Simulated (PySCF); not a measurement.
# CH3···Br-···NO: magnetic exchange

Wanted: magnetic exchange for CH3···Br-···NO.

Programs: PySCF 2.14.0, with routines of our own; each step states its level. All values are computed. Atoms count from 0.

## 1. The starting structure

7 atoms, charge -1, high-spin multiplicity 3; geometry from: GFN2-xTB fragments, placed rigidly.

The system (radical pair across a spacer): CH3···Br-···NO. The radical centres are 7.74 Å apart, tilted by 45 degrees; the spin sites are atoms 0, 1, 2, 3 (1 unpaired) and atoms 4, 5 (1 unpaired).

## 2. Magnetic exchange: CASSCF and SC-NEVPT2/def2-SVP (2,2)

Job settings and geometry (Å):

```
{"job": {"kind": "cas", "basis": "def2-SVP", "active": "magnetic", "zfs": true}, "charge": -1, "high_spin_multiplicity": 3, "spin_sites": [[[0, 1, 2, 3], 1], [[4, 5], 1]]}
C      0.116700    -0.000000    -2.888000
H      0.768700    -0.845200    -2.888300
H      0.522800     0.987200    -2.888300
H     -0.941300    -0.141900    -2.888300
N      0.116700    -0.000000     4.852000
O     -0.700300    -0.000000     5.669000
Br     0.116700    -0.000000     1.032000
```

Level: CASSCF and SC-NEVPT2/def2-SVP spin states, gas phase.

Started as:

```console
$ OMP_NUM_THREADS=1 python exch_run.py task.json out
```

This one command runs all jobs of the session in turn.

Output:

```text
start orbitals: natural orbitals of the high-spin HF determinant (converged)
active space: 2 electrons in 2 orbitals, 29 closed; orbitals optimised for multiplicities 3 1
macro   0  E = -2740.8124374354  dE =  0.000e+00  |g| = 2.538e-02
macro   1  E = -2740.8125422136  dE = -1.048e-04  |g| = 9.754e-03
macro   2  E = -2740.8125637859  dE = -2.157e-05  |g| = 5.012e-03
macro   3  E = -2740.8125671612  dE = -3.375e-06  |g| = 3.708e-03
macro   4  E = -2740.8125692953  dE = -2.134e-06  |g| = 1.581e-03
macro   5  E = -2740.8125699699  dE = -6.746e-07  |g| = 7.871e-04
macro   6  E = -2740.8125701247  dE = -1.548e-07  |g| = 3.479e-04
macro   7  E = -2740.8125701498  dE = -2.510e-08  |g| = 9.206e-05
CASSCF converged, mean energy = -2740.8125701498
2S+1 = 3  root 0  E(CAS) = -2740.81256412  E(NEVPT2) = -2741.50294034  occupations 1.000 1.000
2S+1 = 1  root 0  E(CAS) = -2740.81257618  E(NEVPT2) = -2741.50295607  occupations 1.013 0.987
2S+1 = 1  root 1  E(CAS) = -2740.33261794  E(NEVPT2) = -2741.12323507  occupations 2.000 0.000
2S+1 = 1  root 2  E(CAS) = -2740.27529308  E(NEVPT2) = -2741.18985082  occupations 2.000 0.000
D(spin-spin) = -0.0060 cm-1, E/D = 0.003
D(spin-orbit) = 0.0000 cm-1, D(total) = -0.0060 cm-1, E/D = 0.003
```

It took 2.3 s on 1 thread of Intel Xeon 6975P-C, shared host; peak memory 0.25 GiB.

The zero-field D of this run is left out: a site is a ²Π radical whose second π component lies outside the active space, so the spin-orbit part is missed.

Key values:

```tsv
quantity	value
J (CASSCF)	-1 cm⁻¹
J (NEVPT2)	-2 cm⁻¹
low less high spin (NEVPT2)	0.0 kcal/mol
diradical index y0	0.99
```

Mulliken spin populations of the high-spin state:

```tsv
atom	value (e)
C0	0.98
H1	0.01
H2	0.01
H3	0.01
N4	0.77
O5	0.23
Br6	0.01
```

## 3. Magnetic exchange: HF/def2-SVP

Job settings and geometry (Å):

```
{"job": {"kind": "bs", "xc": "HF", "basis": "def2-SVP", "rks": true}, "charge": -1, "high_spin_multiplicity": 3, "spin_sites": [[[0, 1, 2, 3], 1], [[4, 5], 1]]}
C      0.116700    -0.000000    -2.888000
H      0.768700    -0.845200    -2.888300
H      0.522800     0.987200    -2.888300
H     -0.941300    -0.141900    -2.888300
N      0.116700    -0.000000     4.852000
O     -0.700300    -0.000000     5.669000
Br     0.116700    -0.000000     1.032000
```

With the program's defaults for keys left out, this is: HF/def2-SVP high-spin, broken-symmetry and restricted single points, gas phase.

Output:

```text
high-spin state, multiplicity 3
final grid: 62600 points
cycle   1  E = -2740.7241948295  dE = -1.459e+00  |g| = 4.343e-01  |ddm| = 1.801e+00
cycle   2  E = -2740.7961674304  dE = -7.197e-02  |g| = 2.625e-01  |ddm| = 6.463e-01
cycle   3  E = -2740.8193875578  dE = -2.322e-02  |g| = 7.658e-02  |ddm| = 2.005e-01
cycle   4  E = -2740.8221118289  dE = -2.724e-03  |g| = 2.560e-02  |ddm| = 6.253e-02
cycle   5  E = -2740.8226483369  dE = -5.365e-04  |g| = 1.134e-02  |ddm| = 3.098e-02
cycle   6  E = -2740.8228385444  dE = -1.902e-04  |g| = 6.190e-03  |ddm| = 1.853e-02
cycle   7  E = -2740.8229492825  dE = -1.107e-04  |g| = 4.052e-03  |ddm| = 1.519e-02
cycle   8  E = -2740.8230104381  dE = -6.116e-05  |g| = 3.366e-03  |ddm| = 9.872e-03
cycle   9  E = -2740.8230703337  dE = -5.990e-05  |g| = 2.988e-03  |ddm| = 1.071e-02
cycle  10  E = -2740.8231461894  dE = -7.586e-05  |g| = 2.605e-03  |ddm| = 1.507e-02
cycle  11  E = -2740.8232931737  dE = -1.470e-04  |g| = 1.788e-03  |ddm| = 3.978e-02
cycle  12  E = -2740.8233412772  dE = -4.810e-05  |g| = 1.110e-03  |ddm| = 2.199e-02
cycle  13  E = -2740.8233633550  dE = -2.208e-05  |g| = 4.472e-04  |ddm| = 2.238e-02
cycle  14  E = -2740.8233642538  dE = -8.988e-07  |g| = 1.197e-04  |ddm| = 3.725e-03
cycle  15  E = -2740.8233643113  dE = -5.746e-08  |g| = 5.737e-05  |ddm| = 1.096e-03
cycle  16  E = -2740.8233643138  dE = -2.499e-09  |g| = 1.204e-05  |ddm| = 1.103e-04
converged SCF energy = -2740.8233643138

broken-symmetry state, M_S = 0, start: spins of the second site flipped
final grid: 62600 points
cycle   1  E = -2740.8212163748  dE = -8.788e-03  |g| = 3.929e-02  |ddm| = 1.109e-01
cycle   2  E = -2740.8224341791  dE = -1.218e-03  |g| = 1.772e-02  |ddm| = 4.422e-02
cycle   3  E = -2740.8228705139  dE = -4.363e-04  |g| = 7.672e-03  |ddm| = 3.347e-02
cycle   4  E = -2740.8229669445  dE = -9.643e-05  |g| = 5.617e-03  |ddm| = 1.237e-02
cycle   5  E = -2740.8230335773  dE = -6.663e-05  |g| = 3.478e-03  |ddm| = 1.072e-02
cycle   6  E = -2740.8230753121  dE = -4.173e-05  |g| = 3.032e-03  |ddm| = 7.447e-03
cycle   7  E = -2740.8231214907  dE = -4.618e-05  |g| = 2.753e-03  |ddm| = 8.889e-03
cycle   8  E = -2740.8232288876  dE = -1.074e-04  |g| = 2.122e-03  |ddm| = 2.457e-02
cycle   9  E = -2740.8233176335  dE = -8.875e-05  |g| = 1.537e-03  |ddm| = 2.960e-02
cycle  10  E = -2740.8233525851  dE = -3.495e-05  |g| = 9.543e-04  |ddm| = 1.839e-02
cycle  11  E = -2740.8233687633  dE = -1.618e-05  |g| = 3.219e-04  |ddm| = 1.951e-02
cycle  12  E = -2740.8233693069  dE = -5.436e-07  |g| = 7.755e-05  |ddm| = 3.507e-03
cycle  13  E = -2740.8233693119  dE = -5.004e-09  |g| = 2.765e-05  |ddm| = 1.465e-04
converged SCF energy = -2740.8233693119

<S^2> high spin = 2.0579, broken symmetry = 1.0578
E(HS) - E(BS) = 1.10 cm-1
J_noodleman = -1.10 cm-1
J_unprojected = -0.55 cm-1
J_yamaguchi = -1.10 cm-1

restricted closed-shell singlet
final grid: 62600 points
cycle   1  E = -2739.8848580881  dE =  4.437e-01  |g| = 1.388e+00  |ddm| = 2.427e+00
cycle   2  E = -2735.4114581254  dE =  4.473e+00  |g| = 2.629e+00  |ddm| = 3.491e+00
cycle   3  E = -2740.2731189223  dE = -4.862e+00  |g| = 6.913e-01  |ddm| = 3.250e+00
cycle   4  E = -2740.2366448480  dE =  3.647e-02  |g| = 8.769e-01  |ddm| = 2.424e+00
cycle   5  E = -2740.3407097190  dE = -1.041e-01  |g| = 6.706e-01  |ddm| = 3.100e-01
cycle   6  E = -2740.4082610912  dE = -6.755e-02  |g| = 5.118e-01  |ddm| = 2.578e-01
cycle   7  E = -2740.2691471927  dE =  1.391e-01  |g| = 6.907e-01  |ddm| = 2.390e+00
cycle   8  E = -2740.4253629752  dE = -1.562e-01  |g| = 4.750e-01  |ddm| = 2.395e+00
cycle   9  E = -2740.4244662602  dE =  8.967e-04  |g| = 4.766e-01  |ddm| = 7.611e-03
cycle  10  E = -2740.4516241564  dE = -2.716e-02  |g| = 3.970e-01  |ddm| = 1.488e-01
cycle  11  E = -2740.2052492258  dE =  2.464e-01  |g| = 8.415e-01  |ddm| = 2.418e+00
cycle  12  E = -2740.1660275841  dE =  3.922e-02  |g| = 9.194e-01  |ddm| = 1.053e-01
cycle  13  E = -2740.3893290738  dE = -2.233e-01  |g| = 5.774e-01  |ddm| = 2.456e+00
cycle  14  E = -2740.4172967150  dE = -2.797e-02  |g| = 5.073e-01  |ddm| = 1.181e-01
cycle  15  E = -2740.3791713203  dE =  3.813e-02  |g| = 5.993e-01  |ddm| = 1.646e-01
cycle  16  E = -2740.4418491280  dE = -6.268e-02  |g| = 4.506e-01  |ddm| = 3.317e-01
cycle  17  E = -2740.5190395979  dE = -7.719e-02  |g| = 3.211e-01  |ddm| = 5.841e-01
cycle  18  E = -2740.5675911704  dE = -4.855e-02  |g| = 2.198e-01  |ddm| = 1.053e+00
cycle  19  E = -2740.5757594739  dE = -8.168e-03  |g| = 1.594e-01  |ddm| = 9.729e-02
cycle  20  E = -2740.5815803002  dE = -5.821e-03  |g| = 9.527e-02  |ddm| = 8.570e-02
cycle  21  E = -2740.5845723497  dE = -2.992e-03  |g| = 3.467e-02  |ddm| = 8.768e-02
cycle  22  E = -2740.5849528220  dE = -3.805e-04  |g| = 1.916e-02  |ddm| = 2.859e-02
cycle  23  E = -2740.5852376399  dE = -2.848e-04  |g| = 5.586e-03  |ddm| = 4.785e-02
cycle  24  E = -2740.5854128263  dE = -1.752e-04  |g| = 9.102e-03  |ddm| = 5.073e-02
cycle  25  E = -2740.5859440879  dE = -5.313e-04  |g| = 1.725e-02  |ddm| = 1.662e-01
cycle  26  E = -2740.5861501490  dE = -2.061e-04  |g| = 6.833e-03  |ddm| = 3.220e-02
cycle  27  E = -2740.5856495661  dE =  5.006e-04  |g| = 7.352e-03  |ddm| = 1.331e-01
cycle  28  E = -2740.5857160536  dE = -6.649e-05  |g| = 3.545e-02  |ddm| = 1.673e-01
cycle  29  E = -2740.5673568703  dE =  1.836e-02  |g| = 2.058e-01  |ddm| = 8.157e-01
cycle  30  E = -2740.5731388420  dE = -5.782e-03  |g| = 1.756e-01  |ddm| = 8.051e-02
cycle  31  E = -2740.5456872656  dE =  2.745e-02  |g| = 2.892e-01  |ddm| = 3.432e-01
cycle  32  E = -2740.5489669411  dE = -3.280e-03  |g| = 2.789e-01  |ddm| = 2.900e-02
cycle  33  E = -2740.5423376804  dE =  6.629e-03  |g| = 2.992e-01  |ddm| = 6.268e-02
cycle  34  E = -2740.5516858506  dE = -9.348e-03  |g| = 2.689e-01  |ddm| = 9.603e-02
cycle  35  E = -2740.5874140988  dE = -3.573e-02  |g| = 2.262e-02  |ddm| = 6.512e-01
SCF not converged, last energy = -2740.5874140988
restart with level shift 0.3
final grid: 62600 points
cycle   1  E = -2739.9935814387  dE =  3.349e-01  |g| = 1.260e+00  |ddm| = 2.359e+00
cycle   2  E = -2735.8183361620  dE =  4.175e+00  |g| = 2.449e+00  |ddm| = 3.274e+00
cycle   3  E = -2740.5583087952  dE = -4.740e+00  |g| = 2.631e-01  |ddm| = 2.481e+00
cycle   4  E = -2740.5791260149  dE = -2.082e-02  |g| = 9.408e-02  |ddm| = 1.962e-01
cycle   5  E = -2740.5832529091  dE = -4.127e-03  |g| = 6.571e-02  |ddm| = 1.046e-01
cycle   6  E = -2740.5860070293  dE = -2.754e-03  |g| = 4.380e-02  |ddm| = 8.592e-02
cycle   7  E = -2740.5885801529  dE = -2.573e-03  |g| = 2.488e-02  |ddm| = 1.032e-01
cycle   8  E = -2740.5899536362  dE = -1.373e-03  |g| = 2.169e-02  |ddm| = 7.892e-02
cycle   9  E = -2740.5906843543  dE = -7.307e-04  |g| = 1.800e-02  |ddm| = 5.590e-02
cycle  10  E = -2740.5912019814  dE = -5.176e-04  |g| = 1.341e-02  |ddm| = 5.918e-02
...
cycle  14  E = -2740.5916791588  dE = -2.396e-05  |g| = 4.267e-03  |ddm| = 1.016e-02
cycle  15  E = -2740.5916893611  dE = -1.020e-05  |g| = 2.712e-03  |ddm| = 6.210e-03
cycle  16  E = -2740.5916932014  dE = -3.840e-06  |g| = 1.659e-03  |ddm| = 3.682e-03
cycle  17  E = -2740.5916946773  dE = -1.476e-06  |g| = 8.884e-04  |ddm| = 2.216e-03
cycle  18  E = -2740.5916951488  dE = -4.716e-07  |g| = 4.984e-04  |ddm| = 1.296e-03
cycle  19  E = -2740.5916952791  dE = -1.303e-07  |g| = 3.668e-04  |ddm| = 7.315e-04
cycle  20  E = -2740.5916953522  dE = -7.309e-08  |g| = 2.500e-04  |ddm| = 5.613e-04
cycle  21  E = -2740.5916953803  dE = -2.815e-08  |g| = 1.857e-04  |ddm| = 3.446e-04
cycle  22  E = -2740.5916953916  dE = -1.124e-08  |g| = 1.405e-04  |ddm| = 2.014e-04
cycle  23  E = -2740.5916953977  dE = -6.120e-09  |g| = 9.379e-05  |ddm| = 1.257e-04
level shift removed, Fock matrix diagonalised once more
converged SCF energy = -2740.5916953977
```

Run time: 2.5 s. Hardware: 1 thread of Intel Xeon 6975P-C, shared host; peak memory 0.25 GiB.

In short:

```tsv
quantity	value
J (Yamaguchi)	-1 cm⁻¹
low less high spin, projected	0.0 kcal/mol
closed shell less high spin (no spin gap: the broken-symmetry state lies far lower)	145.4 kcal/mol
```

[end of part 1 of 2]
